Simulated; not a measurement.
# BBrClH4N: reaction (ligand exchange), part 4 of 4

Wanted: the energy profile along the reaction (ligand exchange), from relaxed end points and a band of images. Meant to form: B1–Br7, H8–Cl2; to break: B1–Cl2, H8–Br7. The start is a guess near the saddle point, from which both ends are pulled out.

RKS PBE0/def2-SVP.

**8. The band again, with other settings**

crystal.atoms is end A as relaxed above, and neb.final_atoms is end B, turned to lie on A. With 5 inner images the band has 7 in all. The start path is listed, through a guess of the saddle.

input.yaml

```yaml
crystal:
  periodic: [false, false, false]
  atoms:
    - { symbol: B, position_ang: [0.206211, -0.145194, -0.163791] }
    - { symbol: Cl, position_ang: [0.26332, -0.393715, 1.603435] }
    - { symbol: "N", position_ang: [1.31411, -0.466172, -0.926304] }
    - { symbol: H, position_ang: [2.173565, -0.833344, -0.535493] }
    - { symbol: H, position_ang: [1.328604, -0.33914, -1.930171] }
    - { symbol: H, position_ang: [-0.799911, 0.297741, -0.651237] }
    - { symbol: Br, position_ang: [-0.254344, 3.410046, 1.971484] }
    - { symbol: H, position_ang: [-0.151056, 1.982777, 2.020378] }
basis:
  gaussian: { orbitals: def2-SVP }
hamiltonian:
  xc: pbe0
neb:
  order_check: false
  images: 5
  f_tol: 0.03
  max_iterations: 60
  max_displacement: 0.02
  optimiser: fire
  final_atoms:
    - { symbol: B, position_ang: [0.079506, 0.60043291, -0.51475489] }
    - { symbol: Cl, position_ang: [0.13080886, -0.07630853, 3.1184089] }
    - { symbol: "N", position_ang: [1.24176008, 0.0151017, -0.97395996] }
    - { symbol: H, position_ang: [1.25085343, -0.92403864, -1.3511349] }
    - { symbol: H, position_ang: [2.1499099, 0.46038608, -0.9320518] }
    - { symbol: H, position_ang: [-0.9865931, 0.05174676, -0.56498107] }
    - { symbol: Br, position_ang: [0.14612423, 2.3987698, 0.22236123] }
    - { symbol: H, position_ang: [0.06812961, 0.98690891, 2.38441349] }
  initial_path:
    images:
      - { positions_ang: [[0.206211, -0.145194, -0.163791], [0.26332, -0.393715, 1.603435], [1.31411, -0.466172, -0.926304], [2.173565, -0.833344, -0.535493], [1.328604, -0.33914, -1.930171], [-0.799911, 0.297741, -0.651237], [-0.254344, 3.410046, 1.971484], [-0.151056, 1.982777, 2.020378]] }
      - { positions_ang: [[0.13020559, -0.09230098, -0.09736431], [0.19064379, -0.22414482, 1.81633556], [1.30784691, -0.3362516, -0.8764034], [2.02165397, -0.89657281, -0.68969045], [1.4769339, 0.04348334, -1.65694261], [-0.88964301, 0.20777427, -0.61056813], [-0.10554449, 3.02572287, 1.53592181], [-0.05159766, 1.78528874, 1.96701252]] }
      - { positions_ang: [[0.05420019, -0.03940795, -0.03093761], [0.11796758, -0.05457465, 2.02923613], [1.30158382, -0.20633121, -0.8265028], [1.86974294, -0.95980163, -0.8438879], [1.6252638, 0.42610668, -1.38371422], [-0.97937502, 0.11780754, -0.56989926], [0.04325502, 2.64139975, 1.10035961], [0.04786067, 1.58780047, 1.91364705]] }
      - { positions_ang: [[-0.02180522, 0.01348507, 0.03548908], [0.04529136, 0.11499553, 2.24213669], [1.29532073, -0.07641081, -0.7766022], [1.71783191, -1.02303044, -0.99808535], [1.7735937, 0.80873002, -1.11048583], [-1.06910703, 0.02784081, -0.52923039], [0.19205453, 2.25707662, 0.66479742], [0.14731901, 1.39031221, 1.86028157]] }
      - { positions_ang: [[0.01196519, 0.20913435, -0.14792557], [0.07379719, 0.05122751, 2.53422743], [1.27746718, -0.04590664, -0.84238812], [1.56217242, -0.99003318, -1.11576853], [1.89903244, 0.69261537, -1.05100782], [-1.04160239, 0.03580946, -0.54114729], [0.17674443, 2.30430768, 0.51731869], [0.12092254, 1.25584444, 2.03499221]] }
      - { positions_ang: [[0.04573559, 0.40478363, -0.33134023], [0.10230303, -0.01254051, 2.82631816], [1.25961363, -0.01540247, -0.90817404], [1.40651292, -0.95703591, -1.23345172], [2.02447117, 0.57650073, -0.99152981], [-1.01409774, 0.04377811, -0.55306418], [0.16143433, 2.35153874, 0.36983996], [0.09452608, 1.12137668, 2.20970285]] }
      - { positions_ang: [[0.079506, 0.60043291, -0.51475489], [0.13080886, -0.07630853, 3.1184089], [1.24176008, 0.0151017, -0.97395996], [1.25085343, -0.92403864, -1.3511349], [2.1499099, 0.46038608, -0.9320518], [-0.9865931, 0.05174676, -0.56498107], [0.14612423, 2.3987698, 0.22236123], [0.06812961, 0.98690891, 2.38441349]] }
```

Command:

```
dft run input.yaml --threads 2 --pin off --max-ram 3072MiB --backend cpu --events-out ev --progress --plain --runs-dir out
```

Standard output:

```text
Warning: RAYON_NUM_THREADS=2 ignored (pool sized by the plan → 2); use --threads N
Engine: dft, aarch64-unknown-linux-gnu
Functional definition: PBE0
  parameter a = 0.25
  parameter kappa = 0.804
  parameter beta = 0.06672455060314922
  exchange = (1 - a)*pbe_x(kappa = kappa, mu = beta*pi^2/3) + a*exact_x
  correlation = pbe_c(beta = beta)
1041 factors; integrals over basis functions are off by at most 4.2e-4 eV
mean field evaluation 1: about -84769.7231 eV, gradient 4.6e1 eV
mean field evaluation 2: about -84764.8963 eV, gradient 6.3e1 eV
mean field evaluation 4: about -84773.9627 eV, gradient 1.8e0 eV
mean field evaluation 8: about -84774.0079 eV, gradient 1.2e-1 eV
mean field evaluation 16: about -84774.0080 eV, gradient 2.4e-5 eV
mean field -84774.00796729 eV, -3115.3873309115 hartree, gradient 2.4e-5 eV, S^2 0.000000; 0 other end points of the search recorded, 0 dependent functions left out
[... 4 lines left out ...]
mean field -84773.87461625 eV, -3115.3824303511 hartree, gradient 5.0e-5 eV, S^2 0.000000; 0 other end points of the search recorded, 0 dependent functions left out
[... 2 lines left out ...]
NEB end point (image 0): max|allowed force component| = 2.075e-2 eV/Å (the criterion of neb.relax_end_points is 1.000e-2)
NEB end point (image 6): max|allowed force component| = 1.523e-2 eV/Å (the criterion of neb.relax_end_points is 1.000e-2)
[... 1 line left out ...]
mean field -84772.36673672 eV, -3115.3270168005 hartree, gradient 5.3e-5 eV, S^2 0.000000; 0 other end points of the search recorded, 0 dependent functions left out
[... 4 lines left out ...]
mean field -84770.81998961 eV, -3115.2701748926 hartree, gradient 4.2e-5 eV, S^2 0.000000; 0 other end points of the search recorded, 0 dependent functions left out
[... 3 lines left out ...]
mean field -84770.18580409 eV, -3115.2468690046 hartree, gradient 1.5e-5 eV, S^2 0.000000; 0 other end points of the search recorded, 0 dependent functions left out
[... 4 lines left out ...]
mean field -84772.26625434 eV, -3115.3233241411 hartree, gradient 9.1e-6 eV, S^2 0.000000; 0 other end points of the search recorded, 0 dependent functions left out
[... 3 lines left out ...]
mean field -84773.40748424 eV, -3115.3652635663 hartree, gradient 4.7e-5 eV, S^2 0.000000; 0 other end points of the search recorded, 0 dependent functions left out
[... from here on, the SCF cycles and remarks between the steps are left out, and one step in 2 is shown ...]
NEB iter   1: max|band force component| = 7.761e0 eV/Å  barrier→ = 3.8222 eV  barrier← = 3.6888 eV  Δτ_max = 0.0200 Å  (181 SCF iters)
NEB iter   2: max|band force component| = 6.025e0 eV/Å  barrier→ = 3.5756 eV  barrier← = 3.4423 eV  Δτ_max = 0.0200 Å  (155 SCF iters)
NEB iter   4: max|band force component| = 4.508e0 eV/Å  barrier→ = 2.9683 eV  barrier← = 2.8350 eV  Δτ_max = 0.0200 Å  (155 SCF iters)
NEB iter   6: max|band force component| = 3.229e0 eV/Å  barrier→ = 2.5064 eV  barrier← = 2.3730 eV  Δτ_max = 0.0200 Å  (151 SCF iters)
NEB iter   8: max|band force component| = 2.231e0 eV/Å  barrier→ = 2.1975 eV  barrier← = 2.0641 eV  Δτ_max = 0.0200 Å  (152 SCF iters)
NEB iter  10: max|band force component| = 1.759e0 eV/Å  barrier→ = 2.0187 eV  barrier← = 1.8854 eV  Δτ_max = 0.0200 Å  (142 SCF iters)
NEB iter  12: max|band force component| = 1.500e0 eV/Å  barrier→ = 1.9258 eV  barrier← = 1.7924 eV  Δτ_max = 0.0200 Å  (140 SCF iters)
NEB iter  14: max|band force component| = 1.304e0 eV/Å  barrier→ = 1.8702 eV  barrier← = 1.7369 eV  Δτ_max = 0.0200 Å  (140 SCF iters)
NEB iter  16: max|band force component| = 1.149e0 eV/Å  barrier→ = 1.8308 eV  barrier← = 1.6974 eV  Δτ_max = 0.0200 Å  (132 SCF iters)
NEB iter  18: max|band force component| = 1.021e0 eV/Å  barrier→ = 1.7987 eV  barrier← = 1.6653 eV  Δτ_max = 0.0200 Å  (132 SCF iters)
NEB iter  20: max|band force component| = 9.143e-1 eV/Å  barrier→ = 1.7705 eV  barrier← = 1.6371 eV  Δτ_max = 0.0200 Å  (119 SCF iters)
NEB iter  22: max|band force component| = 8.182e-1 eV/Å  barrier→ = 1.7437 eV  barrier← = 1.6104 eV  Δτ_max = 0.0200 Å  (118 SCF iters)
NEB iter  24: max|band force component| = 7.297e-1 eV/Å  barrier→ = 1.7173 eV  barrier← = 1.5839 eV  Δτ_max = 0.0200 Å  (118 SCF iters)
NEB iter  26: max|band force component| = 6.481e-1 eV/Å  barrier→ = 1.6905 eV  barrier← = 1.5572 eV  Δτ_max = 0.0200 Å  (118 SCF iters)
NEB iter  28: max|band force component| = 5.736e-1 eV/Å  barrier→ = 1.6630 eV  barrier← = 1.5297 eV  Δτ_max = 0.0178 Å  (117 SCF iters)
NEB iter  30: max|band force component| = 4.846e-1 eV/Å  barrier→ = 1.6242 eV  barrier← = 1.4908 eV  CI = image 3  Δτ_max = 0.0073 Å  (132 SCF iters)
NEB iter  32: max|band force component| = 3.867e-1 eV/Å  barrier→ = 1.6186 eV  barrier← = 1.4853 eV  CI = image 3  Δτ_max = 0.0196 Å  (120 SCF iters)
NEB iter  34: max|band force component| = 2.686e-1 eV/Å  barrier→ = 1.6106 eV  barrier← = 1.4773 eV  CI = image 3  Δτ_max = 0.0040 Å  (144 SCF iters)
NEB iter  36: max|band force component| = 2.464e-1 eV/Å  barrier→ = 1.6082 eV  barrier← = 1.4748 eV  CI = image 3  Δτ_max = 0.0115 Å  (115 SCF iters)
NEB iter  38: max|band force component| = 1.973e-1 eV/Å  barrier→ = 1.6032 eV  barrier← = 1.4699 eV  CI = image 3  Δτ_max = 0.0178 Å  (125 SCF iters)
NEB iter  40: max|band force component| = 1.325e-1 eV/Å  barrier→ = 1.5970 eV  barrier← = 1.4637 eV  CI = image 3  Δτ_max = 0.0024 Å  (144 SCF iters)
NEB iter  42: max|band force component| = 1.230e-1 eV/Å  barrier→ = 1.5956 eV  barrier← = 1.4623 eV  CI = image 3  Δτ_max = 0.0068 Å  (115 SCF iters)
NEB iter  44: max|band force component| = 1.056e-1 eV/Å  barrier→ = 1.5928 eV  barrier← = 1.4595 eV  CI = image 3  Δτ_max = 0.0104 Å  (114 SCF iters)
NEB iter  46: max|band force component| = 8.396e-2 eV/Å  barrier→ = 1.5889 eV  barrier← = 1.4556 eV  CI = image 3  Δτ_max = 0.0145 Å  (117 SCF iters)
NEB iter  48: max|band force component| = 9.287e-2 eV/Å  barrier→ = 1.5832 eV  barrier← = 1.4499 eV  CI = image 3  Δτ_max = 0.0200 Å  (124 SCF iters)
NEB iter  50: max|band force component| = 1.095e-1 eV/Å  barrier→ = 1.5788 eV  barrier← = 1.4455 eV  CI = image 3  Δτ_max = 0.0060 Å  (104 SCF iters)
NEB iter  52: max|band force component| = 8.713e-2 eV/Å  barrier→ = 1.5761 eV  barrier← = 1.4428 eV  CI = image 3  Δτ_max = 0.0117 Å  (115 SCF iters)
NEB iter  54: max|band force component| = 6.713e-2 eV/Å  barrier→ = 1.5716 eV  barrier← = 1.4382 eV  CI = image 3  Δτ_max = 0.0167 Å  (123 SCF iters)
NEB iter  56: max|band force component| = 3.363e-1 eV/Å  barrier→ = 1.5658 eV  barrier← = 1.4324 eV  CI = image 3  Δτ_max = 0.0123 Å  (132 SCF iters)
NEB iter  58: max|band force component| = 8.163e-2 eV/Å  barrier→ = 1.5651 eV  barrier← = 1.4317 eV  CI = image 3  Δτ_max = 0.0085 Å  (129 SCF iters)
NEB iter  60: max|band force component| = 6.438e-1 eV/Å  barrier→ = 1.5650 eV  barrier← = 1.4316 eV  CI = image 3  Δτ_max = 0.0033 Å  (107 SCF iters)
[...]
this run last wrote the band of iteration 60 to <dir>
Error: NEB band did not converge after 60 iterations: max|band force component| = 6.44e-1 eV/Å (threshold 3.0e-2); raise `neb.max_iterations` in a new run, which can start from the last band evaluated (`neb.initial_path`, with `crystal.atoms` and `neb.final_atoms` set to its first and last images), add images, or start from endpoints closer to local minima. Where this run's directory can be resumed (`checkpoint.write`), a resume goes on for up to `neb.max_iterations` more; to start a new run from the last band, take its images' positions from the `neb_iteration` event of iteration 60 (`data.images[].positions_ang`), in the event stream of the run that computed that iteration (not this run's, if it was resumed behind it). With `checkpoint.write`, `steps/00-neb/state/checkpoint.json` in the run directory holds the last saved band, under `neb.evaluated.images[].positions_ang` (a band under a hybrid functional on support functions is neither saved nor resumed: `neb.initial_path` says where its path is): check the last entry of `neb.iterations` there, which is earlier than 60 if that iteration was not saved or its write failed. If the band's step has no `state` directory and holds `state.next`, a write was cut short, and the file is under `state.next` instead (behind a loss of power it can be under `state.prev`)
this run wrote the band of iteration 60 to <dir> as well, whether or not its events were kept: a new run's `neb.initial_path` can list its `images[].positions_ang`
a run's events are kept only if it was started with --events-out <file>, and are in that file
```

Wall time 11 min (2 threads of Arm Neoverse V2, shared host); peak memory 0.22 GiB.

**9. What the band shows**

The run ended unconverged after 60 band iterations. The table shows its last band, which is no minimum-energy path. Images 0 and 6 are the ends. Energies count from image 0; the path length is the program's own measure over all atoms.

```tsv
image	path (Å)	energy (eV)	B1–Br7 (Å)	H8–Cl2 (Å)	B1–Cl2 (Å)	H8–Br7 (Å)	band force (eV/Å)
0	0.000	0.0000	4.17	2.45	1.79	1.43	-
1	0.971	0.0262	3.59	2.50	1.79	1.43	0.281
2	1.942	0.4236	2.95	2.23	1.81	1.45	0.644
3*	2.919	1.5650	2.26	1.59	2.05	1.67	0.155
4	3.602	0.7388	2.02	1.33	2.58	2.11	0.235
5	4.284	0.1904	1.95	1.30	3.16	2.47	0.539
6	4.968	0.1334	1.94	1.29	3.70	2.58	-
```

The star marks the climbing image.

image, energy (eV) and a bar:
```
        0      0.000 
        1      0.026 #
        2      0.424 ########
        3      1.565 ##############################
        4      0.739 ##############
        5      0.190 ####
        6      0.133 ###
```

**10. Outcome**

What follows sums up all 4 parts.

| quantity | value |
| --- | --- |
| end A | 16 moves, 0.162 eV lower |
| end B | 7 moves, 0.126 eV lower |
| first band: band | not converged after 60 iterations |
| first band: highest image of the last band | 1.27 eV above image 0 (no barrier of the system) |
| second band | not converged, 60 iterations, 5 inner images |
| time, first and second band | 12 min and 11 min |

What this shows: In the first band: the band did not converge, so no barrier can be quoted. Its largest force still stood at 0.08 eV/Å, against a threshold of 0.03. By distance, end A alone has B1–Cl2, Br7–H8 and end B alone has B1–Br7, Cl2–H8. As for the second band: the largest step an iteration is set far from the usual value.
